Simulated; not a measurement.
I need energies of removing a hydrogen of CHF₂I, SMILES FC(F)I. Use the DFT code, driven from Python. Level of theory (for the species named): r2scan0, def2-SVP basis, multiplicity 1.

```xyz
5

F     0.2171   -0.5544    1.2818
C     0.1436    0.0245    0.0216
F     0.5771   -0.9340   -0.8304
I    -1.7330    0.5277   -0.4944
H     0.8451    0.8625   -0.0201
```

`bde.py`
```python
"""Cost of removing each kind of hydrogen from CHF2I, fragments frozen."""

import dft as az
from ase import Atoms


def single_point(molecule, charge=0, unpaired=0):
    calc = molecule.calculation().basis(gaussian="def2-SVP").functional("R2SCAN0")
    if charge:
        calc = calc.charge(charge)
    if unpaired:
        calc = calc.spin("collinear", total=unpaired)
    report = calc.run(threads=1).report
    if report["published_state_doubts"]:
        print("  doubts:", report["published_state_doubts"])
    return report["free_energy_ev"]

def without(molecule, index):
    rest = az.Crystal.molecule()
    for i, site in enumerate(molecule.cartesian_sites):
        if i != index:
            rest = rest.atom(site.symbol, site.position_ang)
    return rest

atoms = Atoms(["F", "C", "F", "I", "H"], positions=[
    [0.2171, -0.5544, 1.2818],
    [0.1436, 0.0245, 0.0216],
    [0.5771, -0.934, -0.8304],
    [-1.733, 0.5277, -0.4944],
    [0.8451, 0.8625, -0.0201],
])
chf2i = az.Crystal.molecule_from_ase(atoms)

whole = single_point(chf2i, 0)
hydrogen = single_point(az.Crystal.molecule().atom("H", (0, 0, 0)), 0, 1)
print(f"E(molecule) = {whole:.5f} eV, E(H) = {hydrogen:.5f} eV")
for index in [4]:
    radical = single_point(without(chf2i, index), 0, 1)
    print(f"H{index}: homolysis {23.060548 * (radical + hydrogen - whole):.1f} kcal/mol")
```

```console
$ python bde.py
E(molecule) = -14580.74249 eV, E(H) = -13.58464 eV
H4: homolysis 102.6 kcal/mol
```

Reading the output:
- Total energies depend on the basis set; only differences at equal settings carry meaning.
- The geometry is a force-field or estimated start, not a minimum of this method, and the basis set is short of its limit. All parts are taken at fixed geometry, without zero-point energy.
- def2 sets replace the cores of elements past krypton by effective core potentials.
- The spin-orbit lowering of heavy atoms is left out.
- Run time: 4.5 s on 1 thread of AMD EPYC 9R45 96-Core Processor (Zen 5) (shared host), peak memory 0.3 GiB.

(Lines on the test bed's own set-up are left out of the output.)
